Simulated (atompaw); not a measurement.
**Pseudopotential generation for tellurium: PAW (atompaw), PBEsol**

Aim: build the potential from the settings below, then test how well it stands in for the atom: scattering, ghost states and the plane-wave cutoff that it needs.

The numbers are computed with atompaw 4.2.0.5 (PBEsol, scalar-relativistic, spin-unpolarised reference atom).

## Step 1: The design

Typed settings, in words:

| Quantity | Value |
| --- | --- |
| element | tellurium (Te, Z = 52) |
| type | PAW |
| frozen core | [Ar] 3d10 |
| valence charge | 24 |
| reference configuration | 4s2 4p6 4d10 5s2 5p4 |
| partial waves | 4s (bound): rc 1.10 bohr; 5s (bound): rc 1.05 bohr; 4p (bound): rc 1.25 bohr; 5p (bound): rc 1.50 bohr; 4d (bound): rc 1.50 bohr; 4d channel at -2.55 Ry: rc 1.50 bohr; 4f channel at -0.1 Ry: rc 1.30 bohr |
| local potential | ultrasoft scheme with l = 4 at -0.5 Ry, radius 1.00 bohr |
| core correction | smooth core density matched at 1.30 bohr |
| augmentation charge | besselshape compensation charge, radius 1.30 bohr; PAW radius 1.50 bohr; waves and projectors: custom polynom2 7 10 vanderbiltortho |

## Step 2: The generation run

Input file Te.input:

```
Te 52
GGA-PBESOL scalarrelativistic loggrid 1500 logderivrange -14 5 476
5 5 4 0 0 0
5 1 4
0 0 0
c
c
c
v
v
c
c
v
v
c
v
3
1.50 1.30 1.00 1.30
n
n
y
-2.55
n
y
-0.1
n
custom polynom2 7 10 vanderbiltortho besselshape
4 -0.5 ultrasoft
1.10
1.05
1.25
1.50
1.50
1.50
1.30
PWSCFOUT
UPFDX 0.0125d0 UPFXMIN -7.d0 UPFZMESH 52.d0
END
```

Launch:

```console
$ atompaw < Te.input > Te.log
```

The output, the file Te (summary file):

```text
 Completed calculations for Te (AE)

 Exchange-correlation type: GGA, Perdew-Burke-Ernzerhof modified (PBEsol)

 Radial integration grid is logarithmic 
 r0 =   1.6774151E-04 h =   8.7225585E-03   n =      1500 rmax =   8.0000000E+01

 Scalar relativistic calculation

 AEatom converged in  35 iterations
   nz     =  52.00
   delta  =       8.915756209542E-17

 All Electron Orbital energies:         
  n  l      occupancy      energy
  1  0      2.0000000E+00 -2.3235329E+03
  2  0      2.0000000E+00 -3.5633240E+02
  3  0      2.0000000E+00 -7.0892884E+01
  4  0      2.0000000E+00 -1.2064521E+01
  5  0      2.0000000E+00 -1.1136611E+00
  2  1      6.0000000E+00 -3.1992610E+02
  3  1      6.0000000E+00 -5.9060635E+01
  4  1      6.0000000E+00 -8.3959708E+00
  5  1      4.0000000E+00 -4.3863717E-01
  3  2      1.0000000E+01 -4.1158928E+01
  4  2      1.0000000E+01 -3.0566579E+00

 Total energy
   Total                    :   -13583.17079964557161

 ---
 Completed calculations for Te (SC)

 Exchange-correlation type: GGA, Perdew-Burke-Ernzerhof modified (PBEsol)

 Radial integration grid is logarithmic 
 r0 =   1.6774151E-04 h =   8.7225585E-03   n =      1500 rmax =   8.0000000E+01

 Scalar relativistic calculation

 SCatom converged in   4 iterations
   nz     =  52.00
   delta  =       9.457509214675E-17

 Valence Electron Orbital energies:         
  n  l      occupancy      energy
   4  0      2.0000000E+00 -1.2064521E+01
   5  0      2.0000000E+00 -1.1136611E+00
   4  1      6.0000000E+00 -8.3959708E+00
   5  1      4.0000000E+00 -4.3863717E-01
   4  2      1.0000000E+01 -3.0566579E+00

 Total energy
   Total                    :   -13583.17079967444442
   Valence                  :     -830.24453890903374

 PAW parameters: 
       lmax =            3
         rc =    1.5115772873059228     
        irc =         1045
   rc_shape =    1.3032386491452730     
    rc_vloc =    1.0031421081330201     
    rc_core =    1.3032386491452730     
   Vloc: Non norm-conserving form with l= 4;e=  -5.0000E-01
   Projector type: improved polynomial pseudization + Vanderbilt ortho.
   Bessel compensation charge shape zeroed at   1.3032E+00

 Number of basis functions     7
 No.   n  nodes  l      Energy         Cp coeff         Occ
  1    4    3    0   -0.1206452E+02  0.9988515E+00  0.2000000E+01
  2    5    4    0   -0.1113661E+01  0.6794535E+01  0.2000000E+01
  3    4    2    1   -0.8395971E+01  0.3862920E+00  0.6000000E+01
  4    5    3    1   -0.4386372E+00  0.1652393E+01  0.4000000E+01
  5    4    1    2   -0.3056658E+01 -0.3447752E+02  0.1000000E+02
  6  999    2    2   -0.2550000E+01 -0.4059354E+01  0.0000000E+00
  7  999    0    3   -0.1000000E+00 -0.3787806E+01  0.0000000E+00

 Eigenvalues of overlap operator (in the basis of projectors):
    1        4.92380936E-01
    2        7.75021445E-01
    3        1.31422517E+00
    4        6.67095713E+01
    5        1.30526331E+03
    6        2.39705569E+03
    7        1.39158962E+04

 Orbital leakage outside PAW augmentation regions
   orb  is_core?  %out_of_sphere
   1 0    T           0.00
   2 0    T           0.00
   3 0    T           0.00
   4 0    F           0.94
   5 0    F          79.97
   2 1    T           0.00
   3 1    T           0.00
   4 1    F           2.22
   5 1    F          91.23
   3 2    T           0.00
   4 2    F           9.41

 Summary of PAW energies
   Total valence energy     :   -830.25094951024437
   Smooth energy            :    111.34936036409697
   One center               :   -941.60030987434129
   Smooth kinetic           :     64.94657765309253
   Vloc energy              :    -35.57742617922356
   Smooth exch-corr         :    -17.82717743364289
   One-center xc            :   -327.36198499164010
```

Run time: 2.9 s. Hardware: 1 thread of Intel Xeon 6975P-C, shared host.

All-electron and pseudo partial waves u(r) = r·R(r), from the program's wave files:

```tsv
r (bohr)	4s AE	4s PS	5s AE	5s PS
0.058	0.3869	0.1928	-0.1362	-0.0808
0.115	0.2822	0.3773	-0.0958	-0.1566
0.173	-0.4049	0.5551	0.1469	-0.2270
0.231	-0.7552	0.7192	0.2620	-0.2882
0.288	-0.6575	0.8641	0.2129	-0.3375
0.346	-0.2831	0.9927	0.0661	-0.3755
0.404	0.1812	1.1001	-0.1050	-0.3998
0.462	0.6120	1.1845	-0.2519	-0.4092
0.519	0.9451	1.2434	-0.3500	-0.4025
0.577	1.1758	1.2777	-0.3971	-0.3788
0.635	1.3039	1.2861	-0.3950	-0.3382
0.692	1.3475	1.2707	-0.3538	-0.2839
0.750	1.3285	1.2344	-0.2823	-0.2170
0.808	1.2654	1.1813	-0.1910	-0.1416
0.865	1.1763	1.1162	-0.0902	-0.0608
0.923	1.0706	1.0383	0.0169	0.0286
0.981	0.9593	0.9481	0.1234	0.1254
1.038	0.8507	0.8492	0.2238	0.2238
1.096	0.7451	0.7451	0.3193	0.3193
1.154	0.6471	0.6471	0.4064	0.4064
1.212	0.5581	0.5581	0.4842	0.4842
1.269	0.4797	0.4797	0.5513	0.5513
1.327	0.4092	0.4092	0.6101	0.6101
1.385	0.3475	0.3475	0.6597	0.6597
1.442	0.2950	0.2950	0.6998	0.6998
1.500	0.2488	0.2488	0.7328	0.7328
```

## Step 3: Does it scatter like the atom?

Taken from the files of the generation run. The phase is arctan(r·u′/u) with u = r·R, unwrapped, with energies in Ry. A pole is an energy at which the radial function vanishes at the test radius. The pseudo phase is shifted by a multiple of π to meet the all-electron one at the reference energy. Levels narrower than the energy grid can be missing from the poles. The last column is the largest difference on the grid between −1 and +1 Ry.

```tsv
channel	radius (bohr)	reference (Ry)	poles AE	poles PS	window around the reference with phases within 0.05 rad (Ry)	largest difference near zero (rad)
s	1.51	-1.11	-11.72	-11.72	the whole range	0.001
p	1.51	-0.44	-7.80	-7.81	below 2.0	0.006
d	1.51	-3.06	-1.78	-1.78	the whole range	0.000
f	1.51	-0.10	4.88	1.77	below 1.2	0.005
```

Phases (rad) along the scan:

```tsv
E (Ry)	p AE	p PS	d AE	d PS
-14.00	1.351	1.346	1.380	1.380
-13.04	1.334	1.329	1.371	1.371
-12.08	1.310	1.304	1.361	1.361
-11.12	1.270	1.263	1.349	1.349
-10.16	1.183	1.174	1.335	1.335
-9.20	0.729	0.712	1.316	1.316
-8.24	-1.417	-1.417	1.292	1.292
-7.28	-1.652	-1.655	1.257	1.257
-6.32	-1.726	-1.729	1.201	1.201
-5.36	-1.771	-1.774	1.093	1.093
-4.40	-1.810	-1.813	0.766	0.766
-3.44	-1.850	-1.853	-0.705	-0.705
-2.48	-1.897	-1.899	-1.428	-1.428
-1.52	-1.957	-1.958	-1.605	-1.605
-0.56	-2.041	-2.041	-1.691	-1.691
0.40	-2.172	-2.174	-1.753	-1.753
1.36	-2.400	-2.415	-1.811	-1.810
2.32	-2.823	-2.902	-1.874	-1.874
3.28	-3.452	-3.627	-1.955	-1.955
4.24	-3.955	-4.129	-2.075	-2.075
```

## Step 4: Cutoff and ghost test in a Bessel basis

A separate test, outside the generator: the pseudo-atom's Hamiltonian at the reference potential is diagonalised in spherical Bessel functions j_l(qr) that vanish at 20 bohr, with q² up to the cutoff.

All-electron valence levels (Ry): 4s -12.0645, 5s -1.1137, 4p -8.3960, 5p -0.4386, 4d -3.0567. The lowest levels of each channel (Ry) by cutoff; the last column sums, over occupied levels, occupation times the distance from the level at 400 Ry. A positive value at high cutoff is not a bound level.

```tsv
cutoff (Ry)	s #1	s #2	p #1	p #2	d #1	f #1	Σ f·Δε (mRy)
8	-10.2486	-0.7182	-2.0518	-0.0716	-0.3599	0.1131	70915.7
25	-12.0496	-1.1066	-8.3637	-0.4381	-3.0360	0.1131	437.9
50	-12.0602	-1.1113	-8.3826	-0.4383	-3.0489	0.1131	164.6
100	-12.0620	-1.1122	-8.3864	-0.4384	-3.0509	0.1131	115.1
180	-12.0626	-1.1125	-8.3891	-0.4385	-3.0543	0.1131	62.9
400	-12.0643	-1.1135	-8.3952	-0.4386	-3.0564	0.1131	0.0
```

The sum stays within 10 mRy only somewhere over 300 Ry and within 1 mRy only somewhere over 300 Ry. The sum leaves out empty levels, which can need more. Ghost test: no level below the all-electron spectrum of its channel (s, p, d, f tested).

## Step 5: Outcome

```
                                                quantity                                     value
               cutoffs for 10 and 1 mRy, occupied levels               over 300 Ry and over 300 Ry
                                            bound ghosts                                none found
largest phase difference near zero energy, channels read                                 0.006 rad
         lowest eigenvalue of the overlap (Bessel basis)                                 0.649 (s)
        share of valence orbitals outside the PAW sphere  4s 1 %, 5s 80 %, 4p 2 %, 5p 91 %, 4d 9 %
                                                UPF file                                   written
```

**Reading.** By its cutoff, over 300 Ry for the looser tolerance, it is very hard. No bound ghost shows below the valence levels. Near zero energy the phases of the channels with partial waves agree within 0.006 rad. These are tests on the free atom; a crystal test is still owed.
